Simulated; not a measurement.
A first try at a rigid scan of one bond angle of F2GeH2O, SMILES [OH][GeH]([F])[F], using the Python package of the program (0.2.0).

The cells in order, each with its output:

```python
import dft
from ase import Atoms
```

```python
atoms = Atoms(["O", "Ge", "F", "F", "H", "H"], positions=[
    (0.2571, 0.5739, -1.2706),
    (0.0834, -0.2594, 0.272),
    (1.2114, -1.5757, 0.2788),
    (-1.4627, -0.888, 0.455),
    (-0.4414, 1.3526, -1.2196),
    (0.3943, 0.7326, 1.4382),
])
```

```python
# relax first, so that the scan starts from a minimum
first = (
    dft.Crystal.molecule_from_ase(atoms).calculation()
    .basis(gaussian="def2-SVP")
    .functional("r2scan", dispersion="d4")
    .hubbard("O", "p", u_eff=4.0)
    .relax(force_tolerance=0.02, max_steps=30)
)
atoms.positions = first.run(threads=1, backend="cpu").report["positions_ang"]
```

    Traceback (most recent call last):
      File "<cell 3>", line 9, in <module>
        atoms.positions = first.run(threads=1, backend="cpu").report["positions_ang"]
                          ~~~~~~~~~^^^^^^^^^^^^^^^^^^^^^^^^^^
      ...
    dft.RefusalError: invalid value for `basis.gaussian`: such a run doesn't read hamiltonian.hubbard; remove what it names

Why does it end like this?

The fault: a Hubbard U isn't read in a Gaussian basis. Mended:

```diff
--- before
+++ after
@@
     .functional("r2scan", dispersion="d4")
-    .hubbard("O", "p", u_eff=4.0)
-    .relax(force_tolerance=0.02, max_steps=30)
+    .relax(force_tolerance=0.02, max_steps=80)
 )
@@
         .functional("r2scan", dispersion="d4")
-        .hubbard("O", "p", u_eff=4.0)
     )
```

The cells in order, each with its output:

(earlier cells as before)

In [3]:
```python
# relax first, so that the scan starts from a minimum
first = (
    dft.Crystal.molecule_from_ase(atoms).calculation()
    .basis(gaussian="def2-SVP")
    .functional("r2scan", dispersion="d4")
    .relax(force_tolerance=0.02, max_steps=80)
)
atoms.positions = first.run(threads=1, backend="cpu").report["positions_ang"]
```

In [4]:
```python
rows = []
for angle in [85, 95, 105, 115, 125, 140, 160]:
    bent = atoms.copy()
    bent.set_angle(1, 0, 4, angle, indices=[4])
    setup = (
        dft.Crystal.molecule_from_ase(bent).calculation()
        .basis(gaussian="def2-SVP")
        .functional("r2scan", dispersion="d4")
    )
    rows.append((angle, setup.run(threads=1, backend="cpu").report["free_energy_ev"]))
floor = min(e for _, e in rows)
for angle, e in rows:
    print(f"angle Ge1-O0-H4 = {angle:3d} deg   {1000 * (e - floor):9.1f} meV")
```
```text
angle Ge1-O0-H4 =  85 deg       413.5 meV
angle Ge1-O0-H4 =  95 deg       154.5 meV
angle Ge1-O0-H4 = 105 deg        28.0 meV
angle Ge1-O0-H4 = 115 deg         0.0 meV
angle Ge1-O0-H4 = 125 deg        43.1 meV
angle Ge1-O0-H4 = 140 deg       188.5 meV
angle Ge1-O0-H4 = 160 deg       415.2 meV
```

The scan is rigid, and the energies are electronic, in a modest basis. The zero is the lowest point of the grid, which needn't be the minimum. The whole script took 53 s on 1 thread of Intel(R) Xeon(R) 6975P-C (Granite Rapids) (shared host), peak memory 0.22 GiB.

(Lines on the test bed's own set-up are left out of the output.)
